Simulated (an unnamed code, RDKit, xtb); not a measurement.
# C2H8Cl2OSi2: which of the isomers drawn lies lowest?

Which of a sample of isomers of C2H8Cl2OSi2 is the most stable in the gas at 298.15 K, and what are its properties? The sample is small against all isomers, and the most stable one of this formula need not be in it.

Plan: many cheap relaxations first (GFN2-xTB), then density-functional screening, relaxation at PBE-D3(BJ)/def2-SVP, vibrations (at GFN2-xTB) and a final energy. The numbers are computed, not measured.

### Step 1. Drawing up candidates

Isomers were taken from a list of plausible structures; this is a sample, not all of them. That gives 5 candidates.

```
label                      SMILES     spin
 c019       CO[Si@H](Cl)[SiH2]CCl  singlet
 c023         ClC[SiH2]O[SiH2]CCl  singlet
 c091     CO[Si@H]([SiH3])C(Cl)Cl  singlet
 c341       CO[SiH2][Si@H](Cl)CCl  singlet
 c436  C[C@@H](Cl)[SiH2]O[SiH2]Cl  singlet
```

Candidates are built by distance geometry, with a force field where one applies, in up to four conformers (letters a to d).

### Step 2. First filter: tight binding

All 20 starts are relaxed the same way. One of them, c023c (taken from a list of plausible isomers, embedded by distance geometry and MMFF94), in full:

start.xyz reads:

```xyz
15
c023c
C      1.980298    -0.695923     0.995730
C     -2.262449     1.508880    -1.680154
Cl     1.691877     0.808161     1.963881
Cl    -2.220470     2.343781    -3.272914
O     -0.730027    -0.582061    -0.235830
Si     0.352428    -1.542347     0.617233
Si    -0.835084     0.312747    -1.615604
H      2.496007    -0.408788     0.043120
H      2.615110    -1.403953     1.560190
H     -0.343188    -1.963187     1.864715
H      0.565101    -2.743231    -0.182741
H      0.470371     1.019630    -1.767093
H     -0.890525    -0.709122    -2.701557
H     -2.168606     2.218011    -0.918435
H     -3.202608     0.964723    -1.605990
```

Started as:

```
$ xtb start.xyz --gfn 2 --opt
```

What it wrote (excerpt; [...] marks lines left out):

```text
* xtb version 6.7.1
[...]
          :  # basis functions                  60          :
[...]
          :  # electrons                        44          :
[...]
          :  Hamiltonian                  GFN2-xTB          :
[...]
          :  net charge                          0          :
          :  unpaired electrons                  0          :
[...]
   *** convergence criteria satisfied after 15 iterations ***
[...]
   *** GEOMETRY OPTIMIZATION CONVERGED AFTER 58 ITERATIONS ***
[...]
   *** convergence criteria satisfied after 3 iterations ***
[...]
         ::                     SUMMARY                     ::
         :::::::::::::::::::::::::::::::::::::::::::::::::::::
         :: total energy             -25.084601621624 Eh    ::
         :: gradient norm              0.000190830625 Eh/a0 ::
         :: HOMO-LUMO gap              4.938356313396 eV    ::
         ::.................................................::
         :: SCC energy               -25.248272005880 Eh    ::
         :: -> isotropic ES            0.058366715292 Eh    ::
         :: -> anisotropic ES          0.001442745112 Eh    ::
         :: -> anisotropic XC          0.002935559367 Eh    ::
         :: -> dispersion             -0.012848027005 Eh    ::
         :: repulsion energy           0.163670384256 Eh    ::
         :: add. restraining           0.000000000000 Eh    ::
         :: total charge              -0.000000000000 e     ::
         :::::::::::::::::::::::::::::::::::::::::::::::::::::
[...]
        22        2.0000           -0.3949514             -10.7472 (HOMO)
        23                         -0.2134702              -5.8088 (LUMO)
[...]
     #   Z          covCN         q      C6AA      α(0)
     1   6          3.610    -0.082    22.619     6.869
     2   6          3.610    -0.078    22.547     6.857
     3  17          0.978    -0.221   106.147    15.762
     4  17          0.978    -0.233   106.532    15.791
     5   8          1.540    -0.427    21.466     6.250
     6  14          3.631     0.530    96.969    18.891
     7  14          3.632     0.544    96.628    18.857
     8   1          0.925     0.048     2.347     2.396
     9   1          0.925     0.042     2.425     2.435
    10   1          0.920    -0.059     4.315     3.249
    11   1          0.919    -0.065     4.481     3.311
    12   1          0.919    -0.056     4.254     3.226
    13   1          0.920    -0.055     4.208     3.208
    14   1          0.925     0.060     2.196     2.317
[...]
     #   Z sym  total        # sym  WBO       # sym  WBO       # sym  WBO
 ---------------------------------------------------------------------------
     1   6      3.888 --     9      0.996     8      0.989     3      0.960
                             6      0.841
     2   6      3.892 --    15      0.987    14      0.985     4      0.962
                             7      0.853
     3  17      1.006 --     1      0.960
     4  17      0.984 --     2      0.962
     5   8      2.371 --     6      1.130     7      1.060
     6  14      3.813 --     5      1.130    10      0.886    11      0.882
                             1      0.841
     7  14      3.761 --     5      1.060    13      0.886    12      0.886
                             2      0.853
     8   1      0.998 --     1      0.989
     9   1      0.998 --     1      0.996
[...]
molecular dipole:
                 x           y           z       tot (Debye)
 q only:        0.512      -1.672       0.122
   full:        0.574      -1.307       0.402       3.768
molecular quadrupole (traceless):
[...]
          | TOTAL ENERGY              -25.084601621624 Eh   |
          | GRADIENT NORM               0.000190830625 Eh/α |
          | HOMO-LUMO GAP               4.938356313396 eV   |
           -------------------------------------------------
[...]
```

### Step 3. What the search left

20 of the 20 relaxations converged. 20 distinct structures remain:

```
label  start                SMILES after     spin  energy (kcal/mol)
c436c  drawn  C[C@@H](Cl)[SiH2]O[SiH2]Cl  singlet                0.0
c436a  drawn  C[C@@H](Cl)[SiH2]O[SiH2]Cl  singlet                0.0
c436d  drawn  C[C@@H](Cl)[SiH2]O[SiH2]Cl  singlet                0.1
c436b  drawn  C[C@@H](Cl)[SiH2]O[SiH2]Cl  singlet                0.3
c023c  drawn         ClC[SiH2]O[SiH2]CCl  singlet               40.7
c023b  drawn         ClC[SiH2]O[SiH2]CCl  singlet               40.7
c023a  drawn         ClC[SiH2]O[SiH2]CCl  singlet               40.7
c023d  drawn         ClC[SiH2]O[SiH2]CCl  singlet               40.8
c341c  drawn       CO[SiH2][Si@H](Cl)CCl  singlet               52.0
c341b  drawn       CO[SiH2][Si@H](Cl)CCl  singlet               52.9
c341a  drawn       CO[SiH2][Si@H](Cl)CCl  singlet               53.4
c019b  drawn       CO[Si@H](Cl)[SiH2]CCl  singlet               53.7
c341d  drawn       CO[SiH2][Si@H](Cl)CCl  singlet               54.3
c019c  drawn       CO[Si@H](Cl)[SiH2]CCl  singlet               54.3
c019d  drawn       CO[Si@H](Cl)[SiH2]CCl  singlet               54.7
c019a  drawn       CO[Si@H](Cl)[SiH2]CCl  singlet               55.3
c091a  drawn     CO[Si@H]([SiH3])C(Cl)Cl  singlet               84.6
c091d  drawn     CO[Si@H]([SiH3])C(Cl)Cl  singlet               84.8
c091b  drawn     CO[Si@H]([SiH3])C(Cl)Cl  singlet               84.9
c091c  drawn     CO[Si@H]([SiH3])C(Cl)Cl  singlet               85.4
```

### Step 4. Second filter: single points

A choice of the minima (the low ones first, few conformers of a pattern, up to a cap) and the lowest that fell apart get a single point at r2SCAN-D4/def2-SVP on the tight-binding geometry, and one at HF/STO-3G for comparison. The lowest singlets are also tried as triplets at the same geometry (label ending in t). The first, c436c:

input.yaml reads:

```yaml
crystal:
  periodic: [false, false, false]
  atoms:
    - {symbol: C, position_ang: [1.756172, -0.303770, -2.333861]}
    - {symbol: C, position_ang: [0.640080, -0.098113, -1.330227]}
    - {symbol: Cl, position_ang: [-0.156049, 1.483441, -1.652260]}
    - {symbol: Cl, position_ang: [-1.259864, 0.349151, 2.233295]}
    - {symbol: O, position_ang: [-1.851386, -1.093381, -0.268486]}
    - {symbol: Si, position_ang: [-0.736689, -1.424989, -1.394868]}
    - {symbol: Si, position_ang: [-2.591726, -0.160535, 0.832772]}
    - {symbol: H, position_ang: [2.261643, -1.242890, -2.117813]}
    - {symbol: H, position_ang: [2.484046, 0.504355, -2.286178]}
    - {symbol: H, position_ang: [1.358082, -0.350805, -3.344612]}
    - {symbol: H, position_ang: [1.059608, 0.002894, -0.326762]}
    - {symbol: H, position_ang: [-0.190820, -2.727132, -1.023772]}
    - {symbol: H, position_ang: [-1.418394, -1.360537, -2.681182]}
    - {symbol: H, position_ang: [-3.087057, 1.036970, 0.173917]}
    - {symbol: H, position_ang: [-3.600029, -1.044754, 1.394162]}
basis:
  gaussian: {orbitals: def2-SVP}
hamiltonian: {xc: r2scan, dispersion: d4}
scf: {lower_state_search: "off"}
```

Started as:

```
$ dft run input.yaml --threads 4 --pin off --max-ram 7830MiB --events-out events.jsonl --progress --plain --runs-dir runs
```

What it wrote (excerpt; [...] marks lines left out):

```text
Warning: RAYON_NUM_THREADS=4 ignored (pool sized by the plan → 4); use --threads N
Functional definition: r2SCAN
  name "r2SCAN"
[...]
1705 factors; their error is unknown
[...]
mean field -45034.34680542 eV, -1654.9817197227 hartree, gradient 6.8e-6 eV, S^2 0.000000; 0 other end points of the search recorded, 0 dependent functions left out
reference -45034.34681732 eV, -1654.9817201600 hartree; 45, 45 occupied and 109, 109 virtual orbitals, 1705 factors
Total energy: -45034.47122747 eV, -1654.9862921484 hartree
Checks for a lower state left out: stability, starts, cluster_reference, orbital_swaps, neighbouring_geometries, increment
```

Run time: 2.3 s. Hardware: 4 threads of Arm Neoverse V1, shared host; peak memory 0.22 GiB.

Relative energies in kcal/mol, each column from its lowest structure that stays in one piece:

```
 label                      SMILES     spin  GFN2-xTB  HF/STO-3G  r2SCAN-D4/def2-SVP
 c436a  C[C@@H](Cl)[SiH2]O[SiH2]Cl  singlet       0.0        0.4                 0.0
 c436c  C[C@@H](Cl)[SiH2]O[SiH2]Cl  singlet       0.0        0.0                 0.3
 c023b         ClC[SiH2]O[SiH2]CCl  singlet      40.7       31.7                34.7
 c023c         ClC[SiH2]O[SiH2]CCl  singlet      40.7       31.9                34.7
c436at  C[C@@H](Cl)[SiH2]O[SiH2]Cl  triplet         –          –               138.1
c023bt         ClC[SiH2]O[SiH2]CCl  triplet         –          –               173.6
```

### Step 5. Third filter: density-functional geometries

3 candidates are relaxed at PBE-D3(BJ)/def2-SVP (chosen among the lowest in one piece, one conformer a pattern, with other spins of them). The first, c436a:

input.yaml reads:

```yaml
crystal:
  periodic: [false, false, false]
  atoms:
    - {symbol: C, position_ang: [-1.640936, 1.807022, 0.110580]}
    - {symbol: C, position_ang: [-1.960161, 1.806616, -1.371929]}
    - {symbol: Cl, position_ang: [-1.204074, 3.248850, -2.136543]}
    - {symbol: Cl, position_ang: [2.192071, 1.114707, -0.195201]}
    - {symbol: O, position_ang: [0.299797, 0.252686, -2.278295]}
    - {symbol: Si, position_ang: [-1.317225, 0.283273, -2.340177]}
    - {symbol: Si, position_ang: [1.811519, 0.818782, -2.137317]}
    - {symbol: H, position_ang: [-2.143279, 0.965458, 0.584394]}
    - {symbol: H, position_ang: [-1.980402, 2.726989, 0.584657]}
    - {symbol: H, position_ang: [-0.570462, 1.709799, 0.276201]}
    - {symbol: H, position_ang: [-3.032614, 1.945637, -1.517968]}
    - {symbol: H, position_ang: [-1.680206, 0.418214, -3.745104]}
    - {symbol: H, position_ang: [-1.744909, -0.946115, -1.681179]}
    - {symbol: H, position_ang: [1.917758, 2.081243, -2.849170]}
    - {symbol: H, position_ang: [2.634402, -0.269819, -2.640869]}
basis:
  gaussian: {orbitals: def2-SVP}
relax: {f_tol: 0.006}
hamiltonian: {xc: pbe, dispersion: d3bj}
scf: {lower_state_search: "off"}
```

Started as:

```
$ dft run input.yaml --threads 4 --pin off --max-ram 7830MiB --events-out events.jsonl --progress --plain --runs-dir runs
```

What it wrote:

```text
Warning: RAYON_NUM_THREADS=4 ignored (pool sized by the plan → 4); use --threads N
The last accepted step is kept in runs//last_step.txt (removed where the run ends without a failure and the disk answers)
Functional definition: PBE
  name "PBE"
  parameter kappa = 0.804
  parameter beta = 0.06672455060314922
  exchange = pbe_x(kappa = kappa, mu = beta*pi^2/3)
  correlation = pbe_c(beta = beta)
these checks for a lower state are left out or cut short: stability, starts, cluster_reference, orbital_swaps, neighbouring_geometries, increment
1705 factors; their error is unknown
mean field evaluation 1: about -45002.9099 eV, gradient 7.7e1 eV
mean field evaluation 2: about -44963.4383 eV, gradient 1.5e2 eV
mean field evaluation 4: about -45015.2741 eV, gradient 1.3e1 eV
mean field evaluation 8: about -45015.6446 eV, gradient 2.1e-1 eV
mean field evaluation 16: about -45015.5319 eV, gradient 1.1e-4 eV
mean field -45015.53193835 eV, -1654.2902861109 hartree, gradient 8.8e-6 eV, S^2 0.000000; 0 other end points of the search recorded, 0 dependent functions left out
the calculation of the forces begins
reference -45015.53198018 eV, -1654.2902876481 hartree; 45, 45 occupied and 109, 109 virtual orbitals, 1705 factors
relax step   1: F+E_penalty+E_count = -45016.01114273 eV  Δ(F+E_penalty+E_count) = +0.000e0 eV  max|allowed force component| = 1.661e0 eV/Å  Δτ_max = 0.0000 Å  (19 SCF iters, accepted)
these checks for a lower state are left out or cut short: stability, starts, cluster_reference, orbital_swaps, neighbouring_geometries, increment
1705 factors; their error is unknown
mean field -45015.82702009 eV, -1654.3011301648 hartree, gradient 1.1e-6 eV, S^2 0.000000; 0 other end points of the search recorded, 0 dependent functions left out
the calculation of the forces begins
reference -45015.82706271 eV, -1654.3011317310 hartree; 45, 45 occupied and 109, 109 virtual orbitals, 1705 factors
relax step   2: F+E_penalty+E_count = -45016.29447021 eV  Δ(F+E_penalty+E_count) = -2.833e-1 eV  max|allowed force component| = 8.170e-1 eV/Å  Δτ_max = 0.1314 Å  (20 SCF iters, accepted)
these checks for a lower state are left out or cut short: stability, starts, cluster_reference, orbital_swaps, neighbouring_geometries, increment
1705 factors; their error is unknown
mean field evaluation 32: about -45015.8564 eV, gradient 2.2e-1 eV
mean field -45015.85647650 eV, -1654.3022126680 hartree, gradient 9.8e-7 eV, S^2 0.000000; 0 other end points of the search recorded, 0 dependent functions left out
the calculation of the forces begins
reference -45015.85651922 eV, -1654.3022142378 hartree; 45, 45 occupied and 109, 109 virtual orbitals, 1705 factors
relax step   3: F+E_penalty+E_count = -45016.32214040 eV  Δ(F+E_penalty+E_count) = -2.767e-2 eV  max|allowed force component| = 2.808e-1 eV/Å  Δτ_max = 0.0481 Å  (21 SCF iters, accepted)
[... from here on, the SCF cycles and remarks between the steps are left out ...]
relax step   4: F+E_penalty+E_count = -45016.32673828 eV  Δ(F+E_penalty+E_count) = -4.598e-3 eV  max|allowed force component| = 1.519e-1 eV/Å  Δτ_max = 0.0298 Å  (21 SCF iters, accepted)
relax step   5: F+E_penalty+E_count = -45016.33167675 eV  Δ(F+E_penalty+E_count) = -4.938e-3 eV  max|allowed force component| = 1.149e-1 eV/Å  Δτ_max = 0.0318 Å  (20 SCF iters, accepted)
relax step   6: F+E_penalty+E_count = -45016.33469020 eV  Δ(F+E_penalty+E_count) = -3.013e-3 eV  max|allowed force component| = 2.476e-1 eV/Å  Δτ_max = 0.1951 Å  (20 SCF iters, accepted)
relax step   7: F+E_penalty+E_count = -45016.30330791 eV  Δ(F+E_penalty+E_count) = +3.138e-2 eV  max|allowed force component| = 6.225e-1 eV/Å  Δτ_max = 0.1687 Å  (20 SCF iters, rejected (line search))
relax step   8: F+E_penalty+E_count = -45016.34280879 eV  Δ(F+E_penalty+E_count) = -8.119e-3 eV  max|allowed force component| = 9.202e-2 eV/Å  Δτ_max = 0.0844 Å  (20 SCF iters, accepted)
relax step   9: F+E_penalty+E_count = -45016.34521549 eV  Δ(F+E_penalty+E_count) = -2.407e-3 eV  max|allowed force component| = 2.168e-2 eV/Å  Δτ_max = 0.0705 Å  (20 SCF iters, accepted)
relax step  10: F+E_penalty+E_count = -45016.34622013 eV  Δ(F+E_penalty+E_count) = -1.005e-3 eV  max|allowed force component| = 6.187e-2 eV/Å  Δτ_max = 0.0878 Å  (20 SCF iters, accepted)
relax step  11: F+E_penalty+E_count = -45016.34668617 eV  Δ(F+E_penalty+E_count) = -4.660e-4 eV  max|allowed force component| = 8.714e-2 eV/Å  Δτ_max = 0.0561 Å  (20 SCF iters, accepted)
relax step  12: F+E_penalty+E_count = -45016.34722357 eV  Δ(F+E_penalty+E_count) = -5.374e-4 eV  max|allowed force component| = 6.439e-2 eV/Å  Δτ_max = 0.0215 Å  (21 SCF iters, accepted)
relax step  13: F+E_penalty+E_count = -45016.34794368 eV  Δ(F+E_penalty+E_count) = -7.201e-4 eV  max|allowed force component| = 2.046e-2 eV/Å  Δτ_max = 0.0309 Å  (21 SCF iters, accepted)
relax step  14: F+E_penalty+E_count = -45016.34750578 eV  Δ(F+E_penalty+E_count) = +4.379e-4 eV  max|allowed force component| = 8.941e-2 eV/Å  Δτ_max = 0.0197 Å  (21 SCF iters, rejected (line search))
relax step  15: F+E_penalty+E_count = -45016.34809454 eV  Δ(F+E_penalty+E_count) = -1.509e-4 eV  max|allowed force component| = 9.195e-3 eV/Å  Δτ_max = 0.0098 Å  (22 SCF iters, accepted)
relax step  16: F+E_penalty+E_count = -45016.34828245 eV  Δ(F+E_penalty+E_count) = -1.879e-4 eV  max|allowed force component| = 9.149e-3 eV/Å  Δτ_max = 0.0349 Å  (21 SCF iters, accepted)
relax step  17: F+E_penalty+E_count = -45016.34831052 eV  Δ(F+E_penalty+E_count) = -2.807e-5 eV  max|allowed force component| = 7.522e-3 eV/Å  Δτ_max = 0.0082 Å  (14 SCF iters, accepted)
these checks for a lower state are left out or cut short: stability, starts, cluster_reference, orbital_swaps, neighbouring_geometries, increment
1705 factors; their error is unknown
mean field -45015.86800926 eV, -1654.3026364890 hartree, gradient 1.2e-6 eV, S^2 0.000000; 0 other end points of the search recorded, 0 dependent functions left out
the calculation of the forces begins
reference -45015.86805213 eV, -1654.3026380644 hartree; 45, 45 occupied and 109, 109 virtual orbitals, 1705 factors
relax step  18: F+E_penalty+E_count = -45016.34831809 eV  Δ(F+E_penalty+E_count) = -7.576e-6 eV  max|allowed force component| = 4.378e-3 eV/Å  Δτ_max = 0.0078 Å  (14 SCF iters, accepted)
Total energy: -45016.34836096 eV, -1654.3202890886 hartree
Atom 0 at    -1.662390     1.729321     0.172631 Å, force    -0.000249    -0.000810     0.000221 eV/Å
Atom 1 at    -1.891657     1.813965    -1.329881 Å, force     0.002304    -0.000366     0.001953 eV/Å
Atom 2 at    -0.968974     3.231197    -2.040833 Å, force    -0.000495    -0.002066     0.000697 eV/Å
Atom 3 at     2.192761     1.615965    -0.306492 Å, force    -0.000125     0.002675     0.003024 eV/Å
Atom 4 at     0.309443     0.053859    -2.179694 Å, force     0.000391    -0.000142     0.001161 eV/Å
Atom 5 at    -1.341985     0.298648    -2.343498 Å, force    -0.002105    -0.000640    -0.004335 eV/Å
Atom 6 at     1.787519     0.813594    -2.186991 Å, force     0.002319    -0.004378    -0.001600 eV/Å
Atom 7 at    -2.257005     0.891164     0.593580 Å, force     0.000494     0.000421    -0.000958 eV/Å
Atom 8 at    -1.976994     2.664228     0.678237 Å, force     0.000157     0.000337     0.000335 eV/Å
Atom 9 at    -0.594321     1.551601     0.405905 Å, force     0.000508     0.000377     0.000777 eV/Å
Atom 10 at    -2.958757     2.023933    -1.556437 Å, force    -0.002620     0.000517    -0.001375 eV/Å
Atom 11 at    -1.693012     0.523304    -3.785517 Å, force     0.000173     0.001379    -0.001499 eV/Å
Atom 12 at    -2.025901    -0.934291    -1.823207 Å, force    -0.000513     0.000010     0.003420 eV/Å
Atom 13 at     1.837475     1.918596    -3.193308 Å, force     0.000306     0.003953    -0.001510 eV/Å
Atom 14 at     2.825077    -0.231741    -2.442416 Å, force    -0.000545    -0.001267    -0.000311 eV/Å
Dipole moment:    -0.331870    -0.142935    -0.035712 e Å
Checks for a lower state left out: stability, starts, cluster_reference, orbital_swaps, neighbouring_geometries, increment
```

Run time: 32 s. Hardware: 4 threads of Arm Neoverse V1, shared host; peak memory 0.23 GiB.

Energy change by step (eV): 0.0000, -0.2833, -0.3110, -0.3156, -0.3205, -0.3235, -0.2922, -0.3317, -0.3341, -0.3351, -0.3355, -0.3361, -0.3368, -0.3364, -0.3370, -0.3371, -0.3372, -0.3372.

After the run. Bond lengths: C1–C2 1.522 Å, C2–Cl3 1.834 Å, C2–Si6 1.904 Å, O5–Si6 1.677 Å, Cl4–Si7 2.084 Å, O5–Si7 1.662 Å, C1–H8 1.111 Å, C1–H9 1.108 Å, C1–H10 1.108 Å, C2–H11 1.111 Å, Si6–H12 1.501 Å, Si6–H13 1.503 Å, Si7–H14 1.495 Å, Si7–H15 1.495 Å. Some angles: C1–C2–Cl3 110.5°, C1–C2–Si6 116.0°, Cl3–C2–Si6 105.3°, C2–Si6–O5 110.4°, Si6–O5–Si7 143.9°, Cl4–Si7–O5 110.2°, C1–C2–H11 110.9°, Cl3–C2–H11 105.0°, Si6–C2–H11 108.6°, C2–C1–H8 109.6°.

(Continued in part 2 of 2.)
